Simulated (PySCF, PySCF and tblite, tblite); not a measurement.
# allyl acetate (C5H8O2): conformers and averaged spectra, part 2 of 3

PySCF and tblite. Atoms count from 0. Earlier steps stand in the parts before.

## 10. Shieldings, conformer 3: PBE0/pcSseg-1 in chloroform

The job: settings as JSON, then the geometry in Å.

```
{"job": {"xc": "PBE0", "basis": "pcSseg-1", "solvent": "chloroform", "kind": "nmr", "pop": false}, "charge": 0, "multiplicity": 1}
C     -1.901667     1.407750    -0.415613
C     -2.017610     0.088834    -0.561258
C     -1.050218    -0.927233    -0.052868
O      0.008755    -0.317212     0.664385
C      1.271636    -0.628920     0.320005
C      2.249175     0.141229     1.157369
O      1.559066    -1.413588    -0.542830
H     -1.052066     1.842231     0.118194
H     -2.652424     2.089312    -0.822091
H     -2.879541    -0.332876    -1.092303
H     -1.561860    -1.630434     0.628705
H     -0.630306    -1.523264    -0.879971
H      2.165052     1.214422     0.927957
H      2.014779     0.016802     2.223618
H      3.266751    -0.203804     0.944643
```

Output:

```text
coarse grid: 12568 points
cycle   1  E = -345.1483127844  dE =  9.699e-01  |g| = 8.757e-01  |ddm| = 3.340e+00
cycle   2  E = -344.9092089239  dE =  2.391e-01  |g| = 1.448e+00  |ddm| = 1.408e+00
cycle   3  E = -345.2835823848  dE = -3.744e-01  |g| = 2.172e-01  |ddm| = 9.811e-01
cycle   4  E = -345.2920511759  dE = -8.469e-03  |g| = 6.970e-02  |ddm| = 1.726e-01
cycle   5  E = -345.2927761200  dE = -7.249e-04  |g| = 2.161e-02  |ddm| = 4.507e-02
cycle   6  E = -345.2928753637  dE = -9.924e-05  |g| = 3.526e-03  |ddm| = 1.524e-02
cycle   7  E = -345.2928777772  dE = -2.413e-06  |g| = 1.015e-03  |ddm| = 2.745e-03
final grid: 121432 points
cycle   8  E = -345.3561185414  dE = -1.728e-05  |g| = 1.303e-02  |ddm| = 2.260e-02
cycle   9  E = -345.3560819804  dE =  3.656e-05  |g| = 1.944e-02  |ddm| = 1.834e-02
cycle  10  E = -345.3561497438  dE = -6.776e-05  |g| = 1.880e-03  |ddm| = 1.119e-02
cycle  11  E = -345.3561504099  dE = -6.661e-07  |g| = 3.700e-04  |ddm| = 1.211e-03
cycle  12  E = -345.3561504317  dE = -2.173e-08  |g| = 1.304e-04  |ddm| = 3.020e-04
cycle  13  E = -345.3561504350  dE = -3.316e-09  |g| = 1.875e-05  |ddm| = 9.395e-05
cycle  14  E = -345.3561504350  dE = -6.480e-11  |g| = 7.389e-06  |ddm| = 1.915e-05
converged SCF energy = -345.3561504350

GIAO shielding tensors (ppm)
atom      isotropic    diamagn.    paramagn.     s11        s22        s33       span
  0 C       65.677     256.186    -190.508    -50.760     72.751    175.042    225.802
  1 C       40.487     258.303    -217.816    -80.842     52.422    149.880    230.722
  2 C      121.966     246.727    -124.761     92.596    120.874    152.429     59.833
  3 O      135.847     404.800    -268.953    -51.921    224.867    234.595    286.517
  4 C        8.763     250.463    -241.700    -92.278     45.293     73.274    165.551
  5 C      162.429     248.757     -86.328    140.987    153.485    192.814     51.827
  6 O      -82.276     403.958    -486.234   -364.344   -187.452    304.970    669.314
  7 H       25.552      33.253      -7.701     23.108     23.774     29.774      6.665
  8 H       25.729      28.166      -2.437     23.315     24.859     29.013      5.699
  9 H       25.090      29.205      -4.116     23.573     24.757     26.938      3.365
 10 H       27.184      29.325      -2.141     22.250     26.287     33.014     10.764
 11 H       25.583      31.543      -5.960     21.131     27.358     28.260      7.128
 12 H       28.759      29.199      -0.441     24.961     27.967     33.347      8.385
 13 H       28.944      27.980       0.964     25.165     28.027     33.639      8.474
 14 H       29.413      26.924       2.489     25.200     27.873     35.168      9.968
```

Run time: 18 s. Hardware: 1 thread of Arm Neoverse V2, shared host; peak memory 1 GiB.

Key values: HOMO -7.55 eV, LUMO 0.27 eV; dipole 2.04 D.

## 11. Single-point energy, conformer 3: B3LYP/def2-TZVP in chloroform

Changed since step 10:

```diff
@@ -1,2 +1,2 @@
-{"job": {"xc": "PBE0", "basis": "pcSseg-1", "solvent": "chloroform", "kind": "nmr", "pop": false}, "charge": 0, "multiplicity": 1}
+{"job": {"xc": "B3LYP", "basis": "def2-TZVP", "solvent": "chloroform", "kind": "sp"}, "charge": 0, "multiplicity": 1}
 C     -1.901667     1.407750    -0.415613
```

Output:

```text
coarse grid: 12568 points
cycle   1  E = -345.7589726420  dE =  9.372e-01  |g| = 9.894e-01  |ddm| = 2.888e+00
cycle   2  E = -345.3893601563  dE =  3.696e-01  |g| = 1.732e+00  |ddm| = 2.790e+00
cycle   3  E = -345.9228500121  dE = -5.335e-01  |g| = 2.777e-01  |ddm| = 2.288e+00
cycle   4  E = -345.9364295758  dE = -1.358e-02  |g| = 9.743e-02  |ddm| = 2.261e-01
cycle   5  E = -345.9377841973  dE = -1.355e-03  |g| = 3.385e-02  |ddm| = 6.840e-02
cycle   6  E = -345.9380199267  dE = -2.357e-04  |g| = 4.755e-03  |ddm| = 2.127e-02
cycle   7  E = -345.9380241855  dE = -4.259e-06  |g| = 1.276e-03  |ddm| = 3.400e-03
final grid: 121432 points
cycle   8  E = -345.9326623843  dE = -6.276e-05  |g| = 6.721e-03  |ddm| = 6.273e-02
cycle   9  E = -345.9326538770  dE =  8.507e-06  |g| = 9.383e-03  |ddm| = 9.090e-03
cycle  10  E = -345.9326716059  dE = -1.773e-05  |g| = 1.582e-03  |ddm| = 6.213e-03
cycle  11  E = -345.9326720283  dE = -4.224e-07  |g| = 3.748e-04  |ddm| = 1.340e-03
cycle  12  E = -345.9326720435  dE = -1.518e-08  |g| = 2.395e-04  |ddm| = 3.347e-04
cycle  13  E = -345.9326720537  dE = -1.021e-08  |g| = 2.879e-05  |ddm| = 1.520e-04
cycle  14  E = -345.9326720538  dE = -1.548e-10  |g| = 8.706e-06  |ddm| = 2.901e-05
converged SCF energy = -345.9326720538
```

Wall time 22 s (1 thread of Arm Neoverse V2, shared host); peak memory 0.98 GiB.

Key values: HOMO -7.29 eV, LUMO -0.03 eV; dipole 2.11 D.

## 12. Couplings, conformer 1: B3LYP/pcSseg-1+pcJ-1

The job: settings as JSON, then the geometry in Å.

```
{"job": {"xc": "B3LYP", "basis": {"default": "pcSseg-1", "H": "pcJ-1"}, "nuclei": ["H", "F", "P", "Si", "B"], "kind": "j"}, "charge": 0, "multiplicity": 1}
C     -2.938768     0.119949     0.424886
C     -1.828133     0.496119    -0.207252
C     -0.804164    -0.445988    -0.740262
O      0.474939    -0.086101    -0.219960
C      1.535495    -0.209853    -1.034378
C      2.799743     0.172907    -0.322323
O      1.465479    -0.592658    -2.171611
H     -3.153057    -0.935626     0.623108
H     -3.679132     0.849434     0.762714
H     -1.631193     1.559815    -0.387642
H     -1.028236    -1.485181    -0.447453
H     -0.753972    -0.410140    -1.840994
H      3.611135     0.281933    -1.049914
H      2.657474     1.101119     0.247829
H      3.060209    -0.617926     0.398078
```

Output:

```text
coarse grid: 12568 points
cycle   1  E = -345.5157532376  dE =  9.265e-01  |g| = 9.709e-01  |ddm| = 3.059e+00
cycle   2  E = -345.1050154870  dE =  4.107e-01  |g| = 1.770e+00  |ddm| = 1.849e+00
cycle   3  E = -345.6695111880  dE = -5.645e-01  |g| = 3.394e-01  |ddm| = 1.409e+00
cycle   4  E = -345.6906740491  dE = -2.116e-02  |g| = 9.894e-02  |ddm| = 2.684e-01
cycle   5  E = -345.6920484293  dE = -1.374e-03  |g| = 3.548e-02  |ddm| = 6.572e-02
cycle   6  E = -345.6923192782  dE = -2.708e-04  |g| = 6.175e-03  |ddm| = 2.504e-02
cycle   7  E = -345.6923259397  dE = -6.661e-06  |g| = 3.066e-03  |ddm| = 5.892e-03
final grid: 121432 points
cycle   8  E = -345.7691161728  dE = -2.923e-05  |g| = 8.696e-03  |ddm| = 1.818e-02
cycle   9  E = -345.7690831688  dE =  3.300e-05  |g| = 1.509e-02  |ddm| = 1.496e-02
cycle  10  E = -345.7691321975  dE = -4.903e-05  |g| = 1.722e-03  |ddm| = 1.009e-02
cycle  11  E = -345.7691327965  dE = -5.991e-07  |g| = 3.689e-04  |ddm| = 1.190e-03
cycle  12  E = -345.7691328124  dE = -1.586e-08  |g| = 2.105e-04  |ddm| = 3.495e-04
cycle  13  E = -345.7691328212  dE = -8.761e-09  |g| = 4.555e-05  |ddm| = 1.646e-04
cycle  14  E = -345.7691328216  dE = -4.020e-10  |g| = 1.269e-05  |ddm| = 3.817e-05
converged SCF energy = -345.7691328216

Indirect spin-spin couplings (Hz)
  i      j    bonds     total        FC       PSO       DSO        SD
  7 H    8 H    2      1.558     1.716     3.307    -3.464         -
  7 H    9 H    3     17.840    18.749     2.277    -3.186         -
  7 H   10 H    4     -0.534    -0.740    -1.415     1.621         -
  7 H   11 H    4     -3.080    -2.900     0.733    -0.912         -
  8 H    9 H    3     11.373    11.822     0.163    -0.611         -
  8 H   10 H    4     -0.842    -0.518     1.272    -1.596         -
  8 H   11 H    4     -2.745    -2.474     1.210    -1.482         -
  9 H   10 H    3     11.617    12.060     2.345    -2.788         -
  9 H   11 H    3      4.031     4.070     0.469    -0.508         -
  9 H   14 H    6     -0.150    -0.031     0.619    -0.738         -
 10 H   11 H    2    -15.012   -15.002     1.625    -1.636         -
 10 H   12 H    5     -0.382    -0.165     1.075    -1.292         -
 10 H   13 H    5      0.431     0.632     1.042    -1.242         -
 10 H   14 H    5      0.891     0.993     0.356    -0.457         -
 11 H   12 H    5     -0.349    -0.139     0.926    -1.135         -
 11 H   13 H    5     -0.160     0.050     0.946    -1.156         -
 12 H   13 H    2    -11.447   -11.281     2.540    -2.707         -
 12 H   14 H    2    -15.401   -15.272     2.453    -2.582         -
 13 H   14 H    2    -19.537   -19.477     2.290    -2.349         -
```

It took 28 s on 1 thread of Arm Neoverse V2, shared host; peak memory 0.9 GiB.

In short: HOMO -7.42 eV, LUMO -0.31 eV; dipole 1.84 D.

## 13. Couplings, conformer 2: B3LYP/pcSseg-1+pcJ-1

The job: settings as JSON, then the geometry in Å.

```
{"job": {"xc": "B3LYP", "basis": {"default": "pcSseg-1", "H": "pcJ-1"}, "nuclei": ["H", "F", "P", "Si", "B"], "kind": "j"}, "charge": 0, "multiplicity": 1}
C     -2.668379    -0.306547     0.814481
C     -1.605461     0.207269     0.196764
C     -0.804826    -0.525830    -0.830654
O      0.558207    -0.700249    -0.434112
C      1.369874     0.353952    -0.601868
C      2.773718     0.025053    -0.189050
O      0.999017     1.411969    -1.038374
H     -3.008468    -1.328142     0.613603
H     -3.246080     0.275157     1.537654
H     -1.280992     1.232454     0.406209
H     -1.195531    -1.540809    -0.986128
H     -0.824818     0.024391    -1.785700
H      2.784904    -0.371954     0.835773
H      3.175996    -0.760808    -0.845706
H      3.395518     0.923597    -0.258786
```

Output:

```text
coarse grid: 12568 points
cycle   1  E = -345.5160253866  dE =  9.236e-01  |g| = 9.709e-01  |ddm| = 3.069e+00
cycle   2  E = -345.1140831947  dE =  4.019e-01  |g| = 1.758e+00  |ddm| = 1.817e+00
cycle   3  E = -345.6705324221  dE = -5.564e-01  |g| = 3.334e-01  |ddm| = 1.380e+00
cycle   4  E = -345.6908739831  dE = -2.034e-02  |g| = 9.872e-02  |ddm| = 2.626e-01
cycle   5  E = -345.6922427079  dE = -1.369e-03  |g| = 3.504e-02  |ddm| = 6.538e-02
cycle   6  E = -345.6925073038  dE = -2.646e-04  |g| = 5.517e-03  |ddm| = 2.471e-02
cycle   7  E = -345.6925130861  dE = -5.782e-06  |g| = 2.040e-03  |ddm| = 4.752e-03
final grid: 121432 points
cycle   8  E = -345.7696082012  dE = -3.389e-05  |g| = 7.679e-03  |ddm| = 2.120e-02
cycle   9  E = -345.7695891060  dE =  1.910e-05  |g| = 1.242e-02  |ddm| = 1.271e-02
cycle  10  E = -345.7696200416  dE = -3.094e-05  |g| = 1.803e-03  |ddm| = 8.314e-03
cycle  11  E = -345.7696206738  dE = -6.322e-07  |g| = 3.711e-04  |ddm| = 1.251e-03
cycle  12  E = -345.7696206901  dE = -1.632e-08  |g| = 2.021e-04  |ddm| = 3.303e-04
cycle  13  E = -345.7696206979  dE = -7.784e-09  |g| = 3.893e-05  |ddm| = 1.486e-04
cycle  14  E = -345.7696206982  dE = -3.076e-10  |g| = 1.361e-05  |ddm| = 3.452e-05
converged SCF energy = -345.7696206982

Indirect spin-spin couplings (Hz)
  i      j    bonds     total        FC       PSO       DSO        SD
  7 H    8 H    2      1.868     2.026     3.280    -3.438         -
  7 H    9 H    3     18.093    18.983     2.226    -3.116         -
  7 H   10 H    4     -0.384    -0.593    -1.438     1.648         -
  7 H   11 H    4     -2.424    -2.224     0.839    -1.038         -
  7 H   14 H    7     -0.159    -0.016     0.651    -0.794         -
  8 H    9 H    3     11.294    11.719     0.119    -0.545         -
  8 H   10 H    4     -0.691    -0.368     1.279    -1.603         -
  8 H   11 H    4     -1.868    -1.597     1.240    -1.512         -
  9 H   10 H    3     11.562    12.005     2.304    -2.747         -
  9 H   11 H    3      4.280     4.296     0.227    -0.243         -
  9 H   13 H    6     -0.196    -0.030     0.847    -1.013         -
 10 H   11 H    2    -12.775   -12.682     1.828    -1.920         -
 10 H   14 H    5     -0.185     0.044     1.222    -1.451         -
 11 H   13 H    5      0.223     0.372     0.595    -0.744         -
 11 H   14 H    5     -0.364    -0.156     0.959    -1.167         -
 12 H   13 H    2    -19.967   -19.911     2.279    -2.335         -
 12 H   14 H    2    -12.544   -12.387     2.514    -2.671         -
 13 H   14 H    2    -13.952   -13.809     2.484    -2.627         -
```

It took 27 s on 1 thread of Arm Neoverse V2, shared host; peak memory 0.9 GiB.

In short: HOMO -7.57 eV, LUMO -0.30 eV; dipole 1.78 D.

## 14. Couplings, conformer 3: B3LYP/pcSseg-1+pcJ-1

The job: settings as JSON, then the geometry in Å.

```
{"job": {"xc": "B3LYP", "basis": {"default": "pcSseg-1", "H": "pcJ-1"}, "nuclei": ["H", "F", "P", "Si", "B"], "kind": "j"}, "charge": 0, "multiplicity": 1}
C     -1.901667     1.407750    -0.415613
C     -2.017610     0.088834    -0.561258
C     -1.050218    -0.927233    -0.052868
O      0.008755    -0.317212     0.664385
C      1.271636    -0.628920     0.320005
C      2.249175     0.141229     1.157369
O      1.559066    -1.413588    -0.542830
H     -1.052066     1.842231     0.118194
H     -2.652424     2.089312    -0.822091
H     -2.879541    -0.332876    -1.092303
H     -1.561860    -1.630434     0.628705
H     -0.630306    -1.523264    -0.879971
H      2.165052     1.214422     0.927957
H      2.014779     0.016802     2.223618
H      3.266751    -0.203804     0.944643
```

Output:

```text
coarse grid: 12568 points
cycle   1  E = -345.5123061156  dE =  9.419e-01  |g| = 9.761e-01  |ddm| = 3.055e+00
cycle   2  E = -345.0973345458  dE =  4.150e-01  |g| = 1.777e+00  |ddm| = 1.899e+00
cycle   3  E = -345.6696211801  dE = -5.723e-01  |g| = 3.348e-01  |ddm| = 1.438e+00
cycle   4  E = -345.6902151845  dE = -2.059e-02  |g| = 9.947e-02  |ddm| = 2.742e-01
cycle   5  E = -345.6916271537  dE = -1.412e-03  |g| = 3.447e-02  |ddm| = 6.706e-02
cycle   6  E = -345.6918853668  dE = -2.582e-04  |g| = 5.762e-03  |ddm| = 2.485e-02
cycle   7  E = -345.6918911109  dE = -5.744e-06  |g| = 2.442e-03  |ddm| = 4.827e-03
final grid: 121432 points
cycle   8  E = -345.7689389521  dE = -3.206e-05  |g| = 7.881e-03  |ddm| = 1.899e-02
cycle   9  E = -345.7689145285  dE =  2.442e-05  |g| = 1.316e-02  |ddm| = 1.410e-02
cycle  10  E = -345.7689522500  dE = -3.772e-05  |g| = 1.865e-03  |ddm| = 9.374e-03
cycle  11  E = -345.7689529465  dE = -6.965e-07  |g| = 3.724e-04  |ddm| = 1.289e-03
cycle  12  E = -345.7689529626  dE = -1.615e-08  |g| = 2.053e-04  |ddm| = 3.464e-04
cycle  13  E = -345.7689529710  dE = -8.409e-09  |g| = 4.016e-05  |ddm| = 1.554e-04
cycle  14  E = -345.7689529714  dE = -3.266e-10  |g| = 1.229e-05  |ddm| = 3.679e-05
converged SCF energy = -345.7689529714

Indirect spin-spin couplings (Hz)
  i      j    bonds     total        FC       PSO       DSO        SD
  7 H    8 H    2      2.097     2.214     3.224    -3.342         -
  7 H    9 H    3     17.917    18.830     2.228    -3.140         -
  7 H   10 H    4     -3.605    -3.326     1.062    -1.341         -
  7 H   11 H    4     -3.756    -3.495     0.980    -1.242         -
  7 H   12 H    7      0.228     0.001    -1.211     1.438         -
  8 H    9 H    3     12.096    12.565     0.160    -0.629         -
  8 H   10 H    4     -3.573    -3.285     1.316    -1.605         -
  8 H   11 H    4     -3.757    -3.484     1.257    -1.530         -
  8 H   14 H    7     -0.158    -0.011     0.715    -0.862         -
  9 H   10 H    3      3.133     3.154     0.406    -0.427         -
  9 H   11 H    3      3.403     3.409     0.364    -0.370         -
  9 H   12 H    6     -0.164     0.002     0.722    -0.888         -
 10 H   11 H    2    -20.761   -20.773     1.675    -1.663         -
 10 H   12 H    5      0.685     0.898     1.111    -1.324         -
 10 H   13 H    5      0.295     0.408     0.432    -0.545         -
 11 H   12 H    5     -0.169     0.055     0.926    -1.150         -
 11 H   13 H    5     -0.165     0.077     1.089    -1.331         -
 11 H   14 H    5     -0.367    -0.142     0.968    -1.192         -
 12 H   13 H    2    -19.846   -19.797     2.264    -2.313         -
 12 H   14 H    2    -14.296   -14.162     2.454    -2.588         -
 13 H   14 H    2    -12.331   -12.173     2.512    -2.671         -
```

It took 28 s on 1 thread of Arm Neoverse V2, shared host; peak memory 0.9 GiB.

This run: HOMO -7.33 eV, LUMO 0.01 eV; dipole 1.71 D.

(Continued in part 3 of 3.)
